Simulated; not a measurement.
# K3Ta2H9: from a guess to a relaxed structure, part 3 of 3

The task: take a trial cell of K3Ta2H9 to zero force and stress.

DFT PBE, scalar-relativistic, plane waves, PAW. Earlier steps stand in the parts before.

## (4) Relaxation on the finer mesh

The end of the coarse run is made exact in the group found at a tolerance of 0.06 Å and reduced to its primitive cell.

File input.yaml:

```yaml
crystal:
  lattice:
    - [3.7708998128, 0.0, 0.0]
    - [0.0, 3.7708998128, 0.0]
    - [0.0, 0.0, 14.113416149]
  atoms:
    - { symbol: K, position: [0.5, 0.5, 0.0] }
    - { symbol: K, position: [0.5, 0.5, 0.3625491186] }
    - { symbol: K, position: [0.5, 0.5, 0.6374508814] }
    - { symbol: Ta, position: [0.0, 0.0, 0.8487566049] }
    - { symbol: Ta, position: [0.0, 0.0, 0.1512433951] }
    - { symbol: H, position: [0.5, 0.0, 0.8526193344] }
    - { symbol: H, position: [0.5, 0.0, 0.1473806656] }
    - { symbol: H, position: [0.5, 0.0, 0.5] }
    - { symbol: H, position: [0.0, 0.5, 0.8526193344] }
    - { symbol: H, position: [0.0, 0.5, 0.1473806656] }
    - { symbol: H, position: [0.0, 0.5, 0.5] }
    - { symbol: H, position: [0.0, 0.0, 0.0] }
    - { symbol: H, position: [0.0, 0.0, 0.2807401464] }
    - { symbol: H, position: [0.0, 0.0, 0.7192598536] }
basis:
  ecutwfc: 420
kpoints:
  mp_grid: { grid: [10, 10, 4] }
hamiltonian:
  xc: pbe
scf:
  occupations: { method: gaussian, width: 0.1 }
output:
  forces: true
  stress: true
  eigenvalues: true
  write_density: true
  write_potential: true
  elf: true
  volumetric_format: npy
relax:
  adjacent_minimum: "off"
  f_tol: 0.01
  max_steps: 80
  cell: { stress_tol: 0.05 }
```

On the command line:

```sh
$ dft run input.yaml --threads 1 --pin off --max-ram 2560MiB --backend cpu --events-out ev --progress --plain --runs-dir out
```

Output:

```text
Warning: RAYON_NUM_THREADS=1 ignored (pool sized by the plan → 1); use --threads N
Engine: dft, x86_64-unknown-linux-gnu
Pseudopotentials: kind: paw
Pseudopotential: K, paw, valence charge 9, recommended cutoff 420 eV (normal), K.paw
Pseudopotential: Ta, paw, valence charge 13, recommended cutoff 420 eV (normal), Ta.paw
Pseudopotential: H, paw, valence charge 1, recommended cutoff 420 eV (normal), H.paw
Functional definition: PBE
  parameter kappa = 0.804
  parameter beta = 0.06672455060314922
  exchange = pbe_x(kappa = kappa, mu = beta*pi^2/3)
  correlation = pbe_c(beta = beta)
Crystal: 14 atoms, lattice volume = 200.688 Å³
Basis set: ecut = 420 eV, 3911 PW (Γ), exchange–correlation on 54×54×192 points (8 copies of the dense FFT grid, shifted against one another)
Bands: 45, of which v1, the nominal top of the filled ones, is band 31 counted from 1 (30 counted from 0)
Symmetry: 16 space group operations
Space group: P4/mmm (ITA 123), of the structure as read, at distance tolerance 5.9e-5 Å
k-points: 63 of 400
Non-local potential: K, projectors of the file, l = 0: 3, l = 1: 2, l = 2: 2
Non-local potential: Ta, projectors of the file, l = 0: 3, l = 1: 2, l = 2: 2, l = 3: 1
Non-local potential: H, projectors of the file, l = 0: 2, l = 1: 1
PAW form: soft (Blöchl's): semilocal exchange-correlation on the pseudo side does not see the compensation charge
PAW one-centre angular grid: K, 110 points (default); XC on 64 Gauss nodes
PAW one-centre angular grid: Ta, 590 points (default); XC on 64 Gauss nodes
PAW one-centre angular grid: H, 110 points (default); XC on 64 Gauss nodes
Initial density: superposition of atomic densities (neutral atoms: chi_scale 0, normalization atom), corrected by the library's trained network
Initial wavefunctions: pseudopotential atomic-orbital guess
Functional: x = pbe(κ = 0.804, μ = 0.2195149727645171), c = pbe(β = 0.06672455060314922)
SCF iter   1: F=—  HF=-24616.475343 eV  |F-HF|=—  |Δ(HF+E_count)|=         —  Δρ=1.58e-2  dr2=4.48e0  ethr=1.77e-3  ⟨swp⟩=7.1  Hψ=13386  notcnv=0  defer=92
preconditioner: auto → LDOS  [metal: Δε(μ)=0.010 eV  Ē_g=11.305 eV  σ=0.100 eV  W_gap=0.05  n_scr=38 (ndim 8)  ℏωp=16.6 eV  f_vac=0.013  D(μ)=6.48/eV (n_scr^D=50)  β→1.0]
SCF iter   2: F=—  HF=-24616.243959 eV  |F-HF|=—  |Δ(HF+E_count)|=   2.31e-1  Δρ=6.03e-3  dr2=5.24e-1  ethr=1.77e-3  ⟨swp⟩=2.0  Hψ=3612  notcnv=0  defer=437
SCF iter   3: F=—  HF=-24616.222239 eV  |F-HF|=—  |Δ(HF+E_count)|=   2.17e-2  Δρ=1.76e-3  dr2=8.42e-3  ethr=8.45e-4  ⟨swp⟩=1.4  Hψ=3330  notcnv=0  defer=389
SCF iter   4: F=—  HF=-24616.220708 eV  |F-HF|=—  |Δ(HF+E_count)|=   1.53e-3  Δρ=7.96e-4  dr2=2.66e-3  ethr=1.36e-5  ⟨swp⟩=2.0  Hψ=3864  notcnv=0  defer=387
SCF iter   5: F=—  HF=-24616.220362 eV  |F-HF|=—  |Δ(HF+E_count)|=   3.46e-4  Δρ=2.35e-4  dr2=2.73e-4  ethr=4.29e-6  ⟨swp⟩=2.0  Hψ=3324  notcnv=0  defer=387
SCF iter   6: F=—  HF=-24616.220321 eV  |F-HF|=—  |Δ(HF+E_count)|=   4.11e-5  Δρ=6.75e-5  dr2=2.88e-5  ethr=4.40e-7  ⟨swp⟩=2.1  Hψ=3183  notcnv=0  defer=387
SCF iter   7: F=—  HF=-24616.220252 eV  |F-HF|=—  |Δ(HF+E_count)|=   6.90e-5  Δρ=1.66e-5  dr2=1.07e-6  ethr=4.65e-8  ⟨swp⟩=2.1  Hψ=3154  notcnv=0  defer=387
SCF iter   8: F=—  HF=-24616.220252 eV  |F-HF|=—  |Δ(HF+E_count)|=   1.21e-7  Δρ=6.12e-6  dr2=2.61e-7  ethr=1.61e-10  ⟨swp⟩=17.5  Hψ=21258  notcnv=0
SCF iter   9: F=-24616.220252 eV  HF=-24616.220252 eV  |F-HF|=4.31e-8  |Δ(HF+E_count)|=   1.55e-8  Δρ=2.08e-6  dr2=4.90e-8  ethr=1.61e-10  ⟨swp⟩=7.2  Hψ=13733  notcnv=0
SCF 1 converged in 9 iterations: F = -24616.220252 eV  dr2 = 4.90e-8
relax step   1: F+E_penalty+E_count = -24616.22025174 eV  Δ(F+E_penalty+E_count) = +0.000e0 eV  max|allowed force component| = 2.382e-1 eV/Å  Δτ_max = 0.0000 Å  P = -0.342 GPa  Ω = 200.688 Å³  (9 SCF iters, dr2 threshold 1.00e-7 eV, accepted)
Crystal: 14 atoms, lattice volume = 198.960 Å³
Basis set: ecut = 420 eV, 3895 PW (Γ), exchange–correlation on 54×54×192 points (8 copies of the dense FFT grid, shifted against one another)
Initial density: handed on by an earlier stage of this run
Initial wavefunctions: those handed on with the density
iter 1 solved again at ethr=1.53e-3 eV; its pass at ethr=3.10e-3 eV (dr2=9.51e-1 eV) is discarded
SCF iter   1: F=—  HF=-24616.274368 eV  |F-HF|=—  |Δ(HF+E_count)|=         —  Δρ=8.54e-3  dr2=9.49e-1  ethr=1.53e-3  ⟨swp⟩=1.7  Hψ=12668  notcnv=0
preconditioner: auto → Kerker (q_TF=auto, 2.246 Å⁻¹)  [metal: Δε(μ)=0.037 eV  Ē_g=11.337 eV  σ=0.100 eV  W_gap=0.20  n_scr=38 (ndim 8)  ℏωp=16.6 eV  f_vac=0.009  D(μ)=7.82/eV (n_scr^D=68)]
SCF iter   2: F=—  HF=-24616.248095 eV  |F-HF|=—  |Δ(HF+E_count)|=   2.63e-2  Δρ=3.73e-3  dr2=1.63e-1  ethr=1.53e-3  ⟨swp⟩=1.0  Hψ=2835  notcnv=0
SCF iter   3: F=—  HF=-24616.241505 eV  |F-HF|=—  |Δ(HF+E_count)|=   6.59e-3  Δρ=1.02e-3  dr2=1.73e-2  ethr=2.62e-4  ⟨swp⟩=1.0  Hψ=2835  notcnv=0
SCF iter   4: F=—  HF=-24616.241053 eV  |F-HF|=—  |Δ(HF+E_count)|=   4.51e-4  Δρ=2.60e-4  dr2=2.13e-3  ethr=2.79e-5  ⟨swp⟩=1.0  Hψ=2955  notcnv=0
SCF iter   5: F=—  HF=-24616.240966 eV  |F-HF|=—  |Δ(HF+E_count)|=   8.74e-5  Δρ=1.37e-4  dr2=6.15e-4  ethr=3.43e-6  ⟨swp⟩=1.2  Hψ=2977  notcnv=0  defer=2
SCF iter   6: F=—  HF=-24616.240859 eV  |F-HF|=—  |Δ(HF+E_count)|=   1.07e-4  Δρ=6.00e-5  dr2=7.84e-5  ethr=9.92e-7  ⟨swp⟩=1.9  Hψ=2771  notcnv=0  defer=2
SCF iter   7: F=—  HF=-24616.240853 eV  |F-HF|=—  |Δ(HF+E_count)|=   5.77e-6  Δρ=3.36e-5  dr2=2.05e-5  ethr=1.26e-7  ⟨swp⟩=2.0  Hψ=3147  notcnv=0  defer=2
SCF iter   8: F=—  HF=-24616.240852 eV  |F-HF|=—  |Δ(HF+E_count)|=   6.13e-7  Δρ=1.68e-5  dr2=4.12e-6  ethr=3.30e-8  ⟨swp⟩=1.2  Hψ=2594  notcnv=0  defer=2
SCF iter   9: F=-24616.240852 eV  HF=-24616.240852 eV  |F-HF|=4.75e-7  |Δ(HF+E_count)|=   1.29e-7  Δρ=6.15e-6  dr2=5.16e-7  ethr=2.26e-9  ⟨swp⟩=13.9  Hψ=18382  notcnv=0
SCF 2 converged in 9 iterations: F = -24616.240852 eV  dr2 = 5.16e-7
relax step   2: F+E_penalty+E_count = -24616.24085158 eV  Δ(F+E_penalty+E_count) = -2.060e-2 eV  max|allowed force component| = 5.956e-2 eV/Å  Δτ_max = 0.0672 Å  P = -0.085 GPa  Ω = 198.960 Å³  energy of the carried Pulay correction = +1.080e-3 eV  (9 SCF iters, dr2 threshold 1.40e-6 eV, accepted)
Crystal: 14 atoms, lattice volume = 198.800 Å³
iter 1 solved again at ethr=7.17e-5 eV; its pass at ethr=3.10e-3 eV (dr2=4.44e-2 eV) is discarded
SCF iter   1: F=—  HF=-24616.250572 eV  |F-HF|=—  |Δ(HF+E_count)|=         —  Δρ=2.96e-3  dr2=4.40e-2  ethr=7.17e-5  ⟨swp⟩=2.6  Hψ=11887  notcnv=0
preconditioner: auto → LDOS  [metal: Δε(μ)=0.011 eV  Ē_g=11.303 eV  σ=0.100 eV  W_gap=0.06  n_scr=38 (ndim 8)  ℏωp=16.7 eV  f_vac=0.015  D(μ)=7.34/eV (n_scr^D=66)  β→1.0]
SCF iter   2: F=—  HF=-24616.246908 eV  |F-HF|=—  |Δ(HF+E_count)|=   3.66e-3  Δρ=7.57e-4  dr2=3.83e-3  ethr=7.09e-5  ⟨swp⟩=1.7  Hψ=2885  notcnv=0
SCF iter   3: F=—  HF=-24616.246603 eV  |F-HF|=—  |Δ(HF+E_count)|=   3.04e-4  Δρ=3.95e-4  dr2=6.02e-4  ethr=6.18e-6  ⟨swp⟩=2.0  Hψ=4507  notcnv=0
SCF iter   4: F=—  HF=-24616.246512 eV  |F-HF|=—  |Δ(HF+E_count)|=   9.09e-5  Δρ=1.16e-4  dr2=4.56e-5  ethr=9.71e-7  ⟨swp⟩=2.0  Hψ=3213  notcnv=0
SCF iter   5: F=—  HF=-24616.246425 eV  |F-HF|=—  |Δ(HF+E_count)|=   8.72e-5  Δρ=4.14e-5  dr2=5.58e-6  ethr=7.36e-8  ⟨swp⟩=2.7  Hψ=4215  notcnv=0
SCF iter   6: F=—  HF=-24616.246425 eV  |F-HF|=—  |Δ(HF+E_count)|=   5.77e-7  Δρ=1.30e-5  dr2=9.73e-7  ethr=9.00e-9  ⟨swp⟩=2.0  Hψ=3926  notcnv=0
SCF iter   7: F=-24616.246424 eV  HF=-24616.246425 eV  |F-HF|=1.96e-8  |Δ(HF+E_count)|=   1.19e-7  Δρ=5.02e-6  dr2=6.49e-8  ethr=3.58e-10  ⟨swp⟩=11.3  Hψ=18439  notcnv=0
SCF 3 converged in 7 iterations: F = -24616.246424 eV  dr2 = 6.49e-8
relax step   3: F+E_penalty+E_count = -24616.24642449 eV  Δ(F+E_penalty+E_count) = -5.573e-3 eV  max|allowed force component| = 2.684e-2 eV/Å  Δτ_max = 0.0328 Å  P = +0.058 GPa  Ω = 198.800 Å³  energy of the carried Pulay correction = +1.180e-3 eV  (7 SCF iters, dr2 threshold 2.22e-7 eV, accepted)
[... 11 lines left out ...]
relax step   4: F+E_penalty+E_count = -24616.24946573 eV  Δ(F+E_penalty+E_count) = -3.041e-3 eV  max|allowed force component| = 2.531e-2 eV/Å  Δτ_max = 0.0453 Å  P = -0.075 GPa  Ω = 199.038 Å³  energy of the carried Pulay correction = +1.031e-3 eV  (7 SCF iters, dr2 threshold 4.50e-8 eV, accepted)
[... 12 lines left out ...]
relax step   5: F+E_penalty+E_count = -24616.25082711 eV  Δ(F+E_penalty+E_count) = -1.361e-3 eV  max|allowed force component| = 1.774e-2 eV/Å  Δτ_max = 0.0349 Å  P = -0.014 GPa  Ω = 198.669 Å³  energy of the carried Pulay correction = +1.263e-3 eV  (7 SCF iters, dr2 threshold 4.00e-8 eV, accepted)
[... 11 lines left out ...]
relax step   6: F+E_penalty+E_count = -24616.25107193 eV  Δ(F+E_penalty+E_count) = -2.448e-4 eV  max|allowed force component| = 3.734e-3 eV/Å  Δτ_max = 0.0054 Å  P = +0.002 GPa  Ω = 198.440 Å³  energy of the carried Pulay correction = +1.407e-3 eV  (6 SCF iters, dr2 threshold 1.97e-8 eV, accepted)
Basis set: ecut = 420 eV, 3855 PW (Γ), exchange–correlation on 50×50×192 points (8 copies of the dense FFT grid, shifted against one another)
Initial wavefunctions: pseudopotential atomic-orbital guess (no wavefunctions were taken with the density)
iter 1 solved again at ethr=2.13e-7 eV; its pass at ethr=3.10e-3 eV (dr2=1.32e-4 eV) is discarded
SCF iter   1: F=—  HF=-24616.249421 eV  |F-HF|=—  |Δ(HF+E_count)|=         —  Δρ=1.00e-4  dr2=9.35e-7  ethr=2.13e-7  ⟨swp⟩=3.0  Hψ=20127  notcnv=0
preconditioner: auto → LDOS  [metal: Δε(μ)=0.008 eV  Ē_g=11.327 eV  σ=0.100 eV  W_gap=0.04  n_scr=38 (ndim 8)  ℏωp=16.7 eV  f_vac=0.016  D(μ)=7.88/eV (n_scr^D=68)  β→1.0]
SCF iter   2: F=—  HF=-24616.249966 eV  |F-HF|=—  |Δ(HF+E_count)|=   5.45e-4  Δρ=4.81e-6  dr2=4.13e-8  ethr=1.51e-9  ⟨swp⟩=2.0  Hψ=4822  notcnv=0
SCF iter   3: F=—  HF=-24616.249966 eV  |F-HF|=—  |Δ(HF+E_count)|=   2.15e-8  Δρ=1.47e-6  dr2=4.76e-9  ethr=6.66e-11  ⟨swp⟩=2.0  Hψ=3924  notcnv=0
SCF iter   4: F=—  HF=-24616.249966 eV  |F-HF|=—  |Δ(HF+E_count)|=  3.86e-10  Δρ=6.95e-7  dr2=1.50e-9  ethr=7.67e-12  ⟨swp⟩=2.0  Hψ=3763  notcnv=0
SCF iter   5: F=—  HF=-24616.249966 eV  |F-HF|=—  |Δ(HF+E_count)|=  8.00e-11  Δρ=3.87e-7  dr2=4.70e-10  ethr=2.41e-12  ⟨swp⟩=2.0  Hψ=3213  notcnv=0
SCF iter   6: F=-24616.249966 eV  HF=-24616.249966 eV  |F-HF|=1.82e-11  |Δ(HF+E_count)|=  1.13e-10  Δρ=1.30e-7  dr2=5.74e-11  ethr=1.00e-12  ⟨swp⟩=6.6  Hψ=13965  notcnv=0
the search or the solves at the SCF's close seem to have found levels that the self-consistency loop had missed (the run counts 2). By its estimate they hold under 1e-12 electrons; where the run keeps them, the occupations were computed again with them
SCF 7 converged in 6 iterations: F = -24616.249966 eV  dr2 = 5.74e-11
relax step   7: F+E_penalty+E_count = -24616.24996566 eV  Δ(F+E_penalty+E_count) = +1.106e-3 eV  max|allowed force component| = 4.021e-3 eV/Å  Δτ_max = 0.0000 Å  P = -0.003 GPa  Ω = 198.440 Å³  stress off target by 2.53e-2 GPa  SCF on the basis re-selected at this cell (its energy is not comparable with the rows above)  (6 SCF iters)
basis re-selected at this cell: Δ(F+E_penalty+E_count) = +1.106e-3 eV, ΔP = -0.006 GPa vs the last step (what re-selecting the basis moved, of the pressure what is left beyond the Pulay correction that the steps carried, after the strain that the cell walked since its last selection, with what the two solves' SCF thresholds leave and, on support functions, any second-order correction that the steps lacked; it is no measure of the basis error at this ecutwfc). The dense FFT grid was sized anew with the basis: this SCF ran on 25×25×96 points, the steps before it on 27×27×96, so part of this shift can come from that change (see relax.cell in the input reference). This SCF's stress stands 2.53e-2 GPa from its target on what of the cell is left free (relax.cell.stress_tol is 5.00e-2 GPa) and its largest allowed force component is 4.02e-3 eV/Å (relax.f_tol is 1.00e-2 eV/Å): within both
SCF converged after 6 iterations
Free energy (F): -24616.249966 eV
Harris-Foulkes:  -24616.249966 eV  (|F-HF|=1.82e-11)
Internal energy: -24616.210552 eV  (E = F + TS)
E sigma→0 (E₀):  -24616.230259 eV
Entropy (-TS):   -0.039414 eV (-2.815 meV/atom)
Fermi energy:    5.221651 eV
--- Per-component energies (eV) ---
  E_band       = -861.777778
  E_kinetic    = 1612.445330
  E_local      = -5190.668873  (includes V_loc(G=0)·N_el)
  E_nonlocal   = 78.675146
  E_hartree    = 1978.228329
  E_xc         = -919.076088
  E_vxc        = -1001.600043  (∫ρ·V_xc dr)
  E_paw        = -19142.489674  (= ΣΔE_a)
  E_vpaw       = -317.076098  (= ΣTr[D̂ρ^β])
  E_aug_tail   = -0.010247  (compensation charges beyond the density's cutoff)
  E_ewald      = -3033.314474
  E_smearing   = -0.039414  (= −TS)
  E_closure    = -0.000000  (closes the sum)
  Σ components = -24616.249966   (vs F -24616.249966, Δ=0.00e0)
--- Forces (eV/Å), atoms counted from 1 ---
  atom   1  K     -0.00000000     0.00000000     0.00000000
  atom   2  K      0.00000000     0.00000000     0.00256367
  atom   3  K     -0.00000000    -0.00000000    -0.00256367
  atom   4  Ta    -0.00000000    -0.00000000     0.00402060
  atom   5  Ta     0.00000000     0.00000000    -0.00402060
  atom   6  H      0.00000000    -0.00000000    -0.00030282
  atom   7  H     -0.00000000     0.00000000     0.00030282
  atom   8  H      0.00000000    -0.00000000     0.00000000
  atom   9  H     -0.00000000     0.00000000    -0.00030282
  atom  10  H      0.00000000    -0.00000000     0.00030282
  atom  11  H      0.00000000     0.00000000     0.00000000
  atom  12  H      0.00000000     0.00000000     0.00000000
  atom  13  H     -0.00000000    -0.00000000     0.00213623
  atom  14  H      0.00000000     0.00000000    -0.00213623
  max |Σ_I F_I| component: 2.12e-22 eV/Å
--- Stress (GPa, compression-positive) ---
       -0.017495       0.000000       0.000000
        0.000000      -0.017495       0.000000
        0.000000       0.000000       0.025263
  P = ⅓ Tr σ = -0.0032 GPa (-0.032 kbar)
--- Band table (eV; the first three rows and the last of 63) ---
  k-point 0: bands = ["-63.3056", "-63.3055", "-29.8182", "-29.8182", "-29.8179", "-29.8179", "-29.7036", "-29.6980", "-24.9486", "-24.3727", "-24.3636", "-8.6717", "-8.3824", "-8.3824", "-7.9344", "-7.7815", "-7.7633", "-7.7633", "-7.7520", "-7.7520", "-2.8690", "-2.2412", "-0.7043", "-0.6355", "0.2446", "1.2880", "1.4012", "2.6647", "6.1547", "6.1547", "6.1926", "6.1926", "6.5232", "6.7094", "6.7752", "6.8191", "9.1002", "9.5705", "9.6907", "10.0095", "10.9444", "11.0841", "11.0841", "11.8688", "11.8688"]
  k-point 1: bands = ["-63.3056", "-63.3055", "-29.8182", "-29.8182", "-29.8179", "-29.8179", "-29.7036", "-29.6980", "-24.9486", "-24.3727", "-24.3636", "-8.6717", "-8.3824", "-8.3824", "-7.9339", "-7.7820", "-7.7633", "-7.7633", "-7.7520", "-7.7520", "-2.8679", "-2.2427", "-0.7043", "-0.6356", "0.2465", "1.1922", "1.5294", "2.6178", "6.1548", "6.1548", "6.1925", "6.1925", "6.5232", "6.7752", "6.7885", "6.8191", "8.8524", "9.6848", "9.6941", "10.0137", "10.9747", "11.0752", "11.0752", "11.9056", "11.9056"]
  k-point 2: bands = ["-63.3056", "-63.3055", "-29.8182", "-29.8182", "-29.8179", "-29.8179", "-29.7036", "-29.6980", "-24.9486", "-24.3727", "-24.3636", "-8.6717", "-8.3824", "-8.3824", "-7.9334", "-7.7825", "-7.7633", "-7.7633", "-7.7520", "-7.7520", "-2.8668", "-2.2443", "-0.7043", "-0.6356", "0.2483", "1.1417", "1.6161", "2.5671", "6.1549", "6.1549", "6.1924", "6.1924", "6.5232", "6.7752", "6.8191", "6.8765", "8.6538", "9.6790", "9.7712", "10.0059", "11.0070", "11.0668", "11.0668", "11.9369", "11.9450"]
  k-point 62: bands = ["-63.3021", "-63.3021", "-29.8993", "-29.8993", "-29.8990", "-29.8990", "-29.6924", "-29.6879", "-24.8890", "-24.3199", "-24.3120", "-8.7301", "-8.7301", "-8.4894", "-8.0526", "-8.0526", "-8.0244", "-8.0244", "-7.8026", "-7.6944", "0.1164", "1.4009", "1.4009", "1.6215", "1.6215", "1.7570", "2.5539", "3.6048", "3.9417", "4.6678", "4.6678", "5.0492", "5.0492", "5.1085", "5.1085", "6.8576", "6.8649", "7.4255", "7.4581", "8.0892", "10.3539", "10.5721", "10.7866", "11.5530", "11.5530"]
--- Relaxed structure (6 steps of the walk, 6 accepted, 1 SCFs on fresh bases) ---
  F+E_penalty+E_count = -24616.24996566 eV   max|allowed force component| = 4.021e-3 eV/Å   (the final SCF, on the basis selected at the relaxed cell)
  cell:  # Å, volume = 198.4399 Å³
    - [3.719918806214501, -5.271898391353677e-34, -5.606237535658276e-33]
    - [-1.147413179294624e-33, 3.719918806214501, 8.721890720989539e-34]
    - [-1.958977564377238e-32, 3.264358096536778e-33, 14.340428443613703]
  atoms:
    - { symbol: K, position: [0.5, 0.5, 1.5364135246055577e-20] }
    - { symbol: K, position: [0.5, 0.5, 0.36554160446001904] }
    - { symbol: K, position: [0.5, 0.5, 0.6344583955399807] }
    - { symbol: Ta, position: [4.011019579940869e-34, -3.163591974177709e-36, 0.8447362760464763] }
    - { symbol: Ta, position: [6.468931038076743e-34, -3.163591974177709e-36, 0.15526372395352353] }
    - { symbol: H, position: [0.5, -2.550824159359486e-35, 0.85940808554016] }
    - { symbol: H, position: [0.5, -1.273987038249931e-35, 0.14059191445983987] }
    - { symbol: H, position: [0.5, 1.15998372386514e-35, 0.5] }
    - { symbol: H, position: [3.668208941633144e-33, 0.5, 0.85940808554016] }
    - { symbol: H, position: [4.6082802720500494e-33, 0.5, 0.14059191445983987] }
    - { symbol: H, position: [9.762771798939042e-34, 0.5, 0.5] }
    - { symbol: H, position: [-2.0904321948319952e-32, -1.1143823981112356e-35, 1.5364135246055577e-20] }
    - { symbol: H, position: [-2.452968345676229e-34, 1.279687203969172e-35, 0.281817247570173] }
    - { symbol: H, position: [1.0251561009363785e-33, 1.5988964842465452e-35, 0.718182752429827] }
```

Run time: 10 min. Hardware: 1 thread of Intel Xeon at 2.50GHz (Skylake/Cascade Lake), shared host; peak memory 0.73 GiB.

Step by step:

```csv
step,energy from step 1 (eV/cell),largest force component (eV/Å),pressure (GPa),volume (Å³)
1,0.0000,0.2382,-0.34,200.69
2,-0.0206,0.0596,-0.08,198.96
3,-0.0262,0.0268,0.06,198.80
4,-0.0292,0.0253,-0.08,199.04
5,-0.0306,0.0177,-0.01,198.67
6,-0.0308,0.0037,0.00,198.44
7,-0.0297,0.0040,0.00,198.44
```

Step 1 is the start. Step 7 repeats the geometry before it on a plane-wave basis chosen anew for that cell, so its energy need not be comparable with the rows above.

|  | before | after | change |
| --- | --- | --- | --- |
| a (Å) | 3.771 | 3.720 | -1.4 % |
| b (Å) | 3.771 | 3.720 | -1.4 % |
| c (Å) | 14.113 | 14.340 | +1.6 % |
| volume (Å³/atom) | 14.33 | 14.17 | -1.1 % |
| shortest distance (Å) | 1.828 | 1.815 | -0.7 % |
| space group (0.01 Å) | P4/mmm | P4/mmm | same |

Forces and stress were held to the start's 16 operations: a distortion of lower symmetry was not tested.

Density in a lattice plane of the grid's cell (edges 3.72 and 14.34 Å, at 0.000 of the third edge), which holds Ta and H.

Ten even steps from ' ' (0.01 e/Å³) to '@' (3.26 e/Å³):
```
            
++..  ..  ..
@@@@..==..@@
@@--      --
::          
--          
            
            
            
      ==    
            
            
            
--          
::          
@@--      --
@@@@..==..@@
++..  ..  ..
            
++          
```
Columns run along the first of these edges and rows up along the second, over one cell in 6 and 20 even steps from the bottom left corner. Atoms in the plane (fractional): Ta at (0.00, 0.84), Ta at (0.00, 0.16), H at (0.50, 0.86), H at (0.50, 0.14), H at (0.50, 0.50), H at (1.00, 0.00), H at (1.00, 0.28), H at (0.00, 0.72).

ELF in the same plane.

Ten even steps from '0' (0.00) to '9' (1.00):
```
641114
634943
064946
642724
972127
992029
840004
000000
019991
039993
019991
000000
840004
992029
972127
642724
064946
634943
641114
991019
```
Columns run along the first of these edges and rows up along the second, over one cell in 6 and 20 even steps from the bottom left corner. Atoms in the plane (fractional): Ta at (0.00, 0.84), Ta at (0.00, 0.16), H at (0.50, 0.86), H at (0.50, 0.14), H at (0.50, 0.50), H at (1.00, 0.00), H at (1.00, 0.28), H at (0.00, 0.72).

Both are smooth fields of the valence electrons: close to the nuclei they are not physical.

The highest ELF values outside the cores: 1.00 at H.

## (5) What came out

This closing draws on all 3 parts. Changes of volume or cell count from the first structure of part 1.

| quantity | value |
| --- | --- |
| symmetry at the end (tolerance 0.05 Å) | space group P4/mmm (No. 123) |
| conventional cell | a = 3.720 Å, b = 3.720 Å, c = 14.340 Å, α = 90.00°, β = 90.00°, γ = 90.00° |
| volume | 14.17 Å³/atom |
| energy over the elements (uncorrected; H, N, O, F and Cl as molecules) | +0.32 eV/atom |
| gap on the mesh | none (metal) |

What this shows: The space group P4/mmm (No. 123) is kept, and the volume per atom shrinks by 36.6 % from the first guess. The formation energy is positive, so the separate elements lie lower. No finished test with a distortion of lower symmetry is shown, so the end may be a saddle point. The runs treat Ta without spin-orbit coupling.
